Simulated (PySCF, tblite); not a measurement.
# C₇H₁₂Se: changes of charge, part 2 of 2

tblite 0.8.0 and PySCF 2.14.0. Atoms count from 0. Earlier steps stand in the parts before.

### 11 Single point (C7H12Se+ (doublet), CC(C)[C@@H]1[CH]C=[Se+]C1): PBE0-D3(BJ)/ma-def2-SVP in acetonitrile

Geometry: GFN2-xTB.

The job: settings as JSON, then the geometry in Å.

```
{"job": {"kind": "sp", "xc": "PBE0", "basis": "ma-def2-SVP", "d3": "d3bj", "grid": 2, "solvent": "acetonitrile"}, "charge": 1, "multiplicity": 2}
C     -1.702105    -0.679662    -1.173373
C     -0.610966    -0.788901    -0.117307
C     -1.082184    -0.268712     1.231631
C      0.700319    -0.057781    -0.600884
C      1.805277    -0.384828     0.320093
C      2.207121     0.570607     1.179993
Se     1.348258     2.202535     0.967734
C      0.553260     1.460013    -0.657554
H     -2.546035    -1.298115    -0.876567
H     -2.063746     0.338795    -1.285763
H     -1.356651    -1.035371    -2.140480
H     -0.339470    -1.843465    -0.012448
H     -0.339764    -0.431281     2.010144
H     -1.984492    -0.804485     1.518391
H     -1.337423     0.790392     1.201378
H      0.902522    -0.457231    -1.599271
H      2.214060    -1.383557     0.337800
H      2.953111     0.443319     1.946886
H     -0.473321     1.803481    -0.769832
H      1.131636     1.866963    -1.492715
```

The program printed:

```text
final grid: 156000 points
cycle   1  E = -2674.2291005608  dE = -1.077e-03  |g| = 1.182e-02  |ddm| = 8.053e-01
cycle   2  E = -2674.2291089162  dE = -8.355e-06  |g| = 1.276e-02  |ddm| = 1.732e-01
cycle   3  E = -2674.2291926833  dE = -8.377e-05  |g| = 2.330e-03  |ddm| = 6.458e-02
cycle   4  E = -2674.2291959173  dE = -3.234e-06  |g| = 1.033e-03  |ddm| = 9.899e-03
cycle   5  E = -2674.2291965301  dE = -6.128e-07  |g| = 2.865e-04  |ddm| = 4.082e-03
cycle   6  E = -2674.2291966773  dE = -1.472e-07  |g| = 1.659e-04  |ddm| = 1.955e-03
cycle   7  E = -2674.2291967175  dE = -4.025e-08  |g| = 8.503e-05  |ddm| = 9.037e-04
cycle   8  E = -2674.2291967354  dE = -1.792e-08  |g| = 3.025e-05  |ddm| = 8.161e-04
cycle   9  E = -2674.2291967369  dE = -1.465e-09  |g| = 1.198e-05  |ddm| = 2.154e-04
converged SCF energy = -2674.2291967369
```

It took 56 s on 1 thread of Arm Neoverse N1, shared host; peak memory 0.97 GiB.

### 12 Single point (C7H12Se− (doublet)): PBE0-D3(BJ)/ma-def2-SVP

Geometry: GFN2-xTB, that of another charge or spin state.

The job: settings as JSON, then the geometry in Å.

```
{"job": {"kind": "sp", "xc": "PBE0", "basis": "ma-def2-SVP", "d3": "d3bj", "grid": 2}, "charge": -1, "multiplicity": 2}
C     -1.702427    -0.695342    -1.188036
C     -0.610822    -0.785536    -0.123276
C     -1.118497    -0.270660     1.219719
C      0.677825    -0.058827    -0.576875
C      1.809390    -0.396907     0.350954
C      2.257810     0.547429     1.164820
Se     1.429836     2.234464     0.959588
C      0.549736     1.466825    -0.636916
H     -2.564104    -1.288450    -0.889946
H     -2.033454     0.331155    -1.327893
H     -1.342314    -1.073201    -2.142916
H     -0.346651    -1.843409    -0.004036
H     -0.341501    -0.344509     1.977267
H     -1.973274    -0.858366     1.547092
H     -1.431300     0.768527     1.149756
H      0.914595    -0.427922    -1.582131
H      2.188818    -1.406818     0.361157
H      3.029934     0.438564     1.907025
H     -0.481167     1.813551    -0.668199
H      1.077271     1.870789    -1.503227
```

The program printed:

```text
final grid: 156000 points
cycle   1  E = -2674.2929035833  dE =  6.428e-02  |g| = 3.487e-01  |ddm| = 2.779e+02
cycle   2  E = -2674.0971761222  dE =  1.957e-01  |g| = 6.602e-01  |ddm| = 2.906e+02
cycle   3  E = -2674.3794085333  dE = -2.822e-01  |g| = 8.526e-02  |ddm| = 1.481e+02
cycle   4  E = -2674.3852289625  dE = -5.820e-03  |g| = 3.381e-02  |ddm| = 8.280e+01
cycle   5  E = -2674.3859269953  dE = -6.980e-04  |g| = 1.646e-02  |ddm| = 2.957e+01
cycle   6  E = -2674.3862485637  dE = -3.216e-04  |g| = 6.264e-03  |ddm| = 1.730e+01
cycle   7  E = -2674.3863520594  dE = -1.035e-04  |g| = 4.597e-03  |ddm| = 2.081e+01
cycle   8  E = -2674.3864018044  dE = -4.974e-05  |g| = 1.432e-03  |ddm| = 1.468e+01
cycle   9  E = -2674.3864209372  dE = -1.913e-05  |g| = 5.765e-04  |ddm| = 1.465e+01
cycle  10  E = -2674.3864239966  dE = -3.059e-06  |g| = 3.941e-04  |ddm| = 4.464e+00
cycle  11  E = -2674.3864256223  dE = -1.626e-06  |g| = 2.454e-04  |ddm| = 3.427e+00
cycle  12  E = -2674.3864266304  dE = -1.008e-06  |g| = 1.282e-04  |ddm| = 3.590e+00
cycle  13  E = -2674.3864269884  dE = -3.580e-07  |g| = 1.034e-04  |ddm| = 1.755e+00
cycle  14  E = -2674.3864271290  dE = -1.406e-07  |g| = 7.568e-05  |ddm| = 8.099e-01
cycle  15  E = -2674.3864272299  dE = -1.009e-07  |g| = 5.648e-05  |ddm| = 1.145e+00
cycle  16  E = -2674.3864272563  dE = -2.644e-08  |g| = 3.663e-05  |ddm| = 4.870e-01
cycle  17  E = -2674.3864272662  dE = -9.831e-09  |g| = 1.636e-05  |ddm| = 2.773e-01
converged SCF energy = -2674.3864272662
```

Run time: 93 s. Hardware: 1 thread of Arm Neoverse N1, shared host; peak memory 0.81 GiB.

### 13 Single point (C7H12Se− (doublet)): PBE0-D3(BJ)/ma-def2-SVP in acetonitrile

Geometry: GFN2-xTB, that of another charge or spin state.

Settings changed since step 12:

```diff
@@ -1,2 +1,2 @@
-{"job": {"kind": "sp", "xc": "PBE0", "basis": "ma-def2-SVP", "d3": "d3bj", "grid": 2}, "charge": -1, "multiplicity": 2}
+{"job": {"kind": "sp", "xc": "PBE0", "basis": "ma-def2-SVP", "d3": "d3bj", "grid": 2, "solvent": "acetonitrile"}, "charge": -1, "multiplicity": 2}
 C     -1.702427    -0.695342    -1.188036
```

The program printed:

```text
final grid: 156000 points
cycle   1  E = -2674.4379386056  dE =  3.576e-03  |g| = 1.811e-01  |ddm| = 2.413e+01
cycle   2  E = -2674.4217581884  dE =  1.618e-02  |g| = 2.621e-01  |ddm| = 4.132e+01
cycle   3  E = -2674.4576870730  dE = -3.593e-02  |g| = 1.826e-02  |ddm| = 7.819e+00
cycle   4  E = -2674.4580926551  dE = -4.056e-04  |g| = 8.182e-03  |ddm| = 3.150e+00
cycle   5  E = -2674.4583476710  dE = -2.550e-04  |g| = 3.864e-03  |ddm| = 3.797e+00
cycle   6  E = -2674.4585476589  dE = -2.000e-04  |g| = 3.463e-03  |ddm| = 3.898e+00
cycle   7  E = -2674.4586549341  dE = -1.073e-04  |g| = 2.327e-03  |ddm| = 2.212e+00
cycle   8  E = -2674.4587819772  dE = -1.270e-04  |g| = 1.884e-03  |ddm| = 2.701e+00
cycle   9  E = -2674.4588940160  dE = -1.120e-04  |g| = 1.839e-03  |ddm| = 2.277e+00
cycle  10  E = -2674.4589562855  dE = -6.227e-05  |g| = 1.604e-03  |ddm| = 1.427e+00
cycle  11  E = -2674.4590829821  dE = -1.267e-04  |g| = 1.309e-03  |ddm| = 3.648e+00
cycle  12  E = -2674.4591542874  dE = -7.131e-05  |g| = 9.079e-04  |ddm| = 4.832e+00
cycle  13  E = -2674.4591497648  dE =  4.523e-06  |g| = 7.290e-04  |ddm| = 1.105e+00
cycle  14  E = -2674.4591559821  dE = -6.217e-06  |g| = 5.281e-04  |ddm| = 1.304e+00
cycle  15  E = -2674.4591563821  dE = -3.999e-07  |g| = 2.135e-04  |ddm| = 1.607e-01
cycle  16  E = -2674.4591564933  dE = -1.113e-07  |g| = 1.185e-04  |ddm| = 1.205e-01
cycle  17  E = -2674.4591564993  dE = -5.953e-09  |g| = 5.334e-05  |ddm| = 6.910e-02
converged SCF energy = -2674.4591564993
```

Wall time 96 s (1 thread of Arm Neoverse N1, shared host); peak memory 0.95 GiB.

### 14 Changes of charge: PBE0-D3(BJ)/ma-def2-SVP

This step combines the energies above: geometries from GFN2-xTB, zero-point and thermal terms from GFN2-xTB.

Settings changed since step 13:

```diff
@@ -1,2 +1,2 @@
-{"job": {"kind": "sp", "xc": "PBE0", "basis": "ma-def2-SVP", "d3": "d3bj", "grid": 2, "solvent": "acetonitrile"}, "charge": -1, "multiplicity": 2}
+{"job": {"kind": "rx", "dirs": [1, -1], "level": {"xc": "PBE0", "basis": "ma-def2-SVP", "d3": "d3bj", "solvents": ["acetonitrile"]}}, "charge": 0, "multiplicity": 1}
 C     -1.702427    -0.695342    -1.188036
```

Output (the driver's rows laid out field by field):

```text
ionisation and electron attachment, PBE0-D3(BJ)/ma-def2-SVP // GFN2-xTB

row 1
  change                  oxidation
  charge                  1
  multiplicity            2
  vertical_ev             7.6082
  vertical_s2             0.76
  formula                 C7H12Se
  smiles                  CC(C)[C@@H]1[CH]C=[Se+]C1
  kept                    yes
  pieces                  1
  point_group             C1
  adiabatic_electronic_ev 7.533
  adiabatic_ev            7.4959
  free_energy_ev          7.478
  s2                      0.761
  bonds_moved             5 6 1.89 1.856; 1 3 1.547 1.577; 3 4 1.502 1.475; 6 7 1.978 1.956
  spin_on                 6 Se 0.644; 4 C 0.292
  charge_moved            6 Se 0.511; 4 C 0.154
  vertical_back_ev        7.4703
  relaxation_parent_ev    0.0626
  relaxation_ion_ev       0.0752
  reorganisation_ev       0.1378
  solution                solvent acetonitrile, absolute_potential_v 5.4059, solvation_parent_kj -14.5, solvation_ion_kj -214.43

row 2
  change                  reduction
  charge                  -1
  multiplicity            2
  vertical_ev             -1.0321
  vertical_s2             0.751
  unbound                 yes
```

Wall time 8 min (1 thread of Arm Neoverse N1, shared host); peak memory 0.95 GiB.

Energy taken up on oxidation, or given off on reduction (eV; adiabatic with zero-point energy):

| change | product | vertical | adiabatic | free energy | reorganisation | ⟨S²⟩ |
| --- | --- | --- | --- | --- | --- | --- |
| oxidation (multiplicity 2) | CC(C)[C@@H]1[CH]C=[Se+]C1 | 7.61 | 7.50 | 7.48 | 0.14 | 0.76 |
| reduction (multiplicity 2) | – | -1.03 | – | – | – | – |

On oxidation to multiplicity 2 charge changes most on Se6 (+0.51 e), C4 (+0.15 e); the spin sits on Se6 (0.64), C4 (0.29); the bond C5–Se6 goes from 1.890 to 1.856 Å; the absolute potential is 5.41 V in acetonitrile.

### 15 Results

What follows sums up all 2 parts.

| quantity | value |
| --- | --- |
| strongest single infrared mode (GFN2-xTB) | 3032 cm⁻¹, 72 km/mol |
| zero-point energy (GFN2-xTB) | 106.6 kcal/mol |
| ionisation energy (PBE0-D3(BJ)/ma-def2-SVP) | vertical 7.61 eV, adiabatic 7.50 eV |
| electron affinity (PBE0-D3(BJ)/ma-def2-SVP) | vertical -1.03 eV (unbound: the value hangs on the basis) |

**Reading.** All 54 modes are real, so the xTB geometry is a minimum. GFN2-xTB is a fitted tight-binding method: band positions and strengths are rough. Its intensities can rank the bands wrongly. Steps that list no spin-orbit terms leave them out, which matters at and beside the heavy atoms. At PBE0-D3(BJ)/ma-def2-SVP, relaxation with the zero-point term after oxidation moves the energy taken up from 7.61 eV (vertical) to 7.50 eV (adiabatic, with zero-point energy).
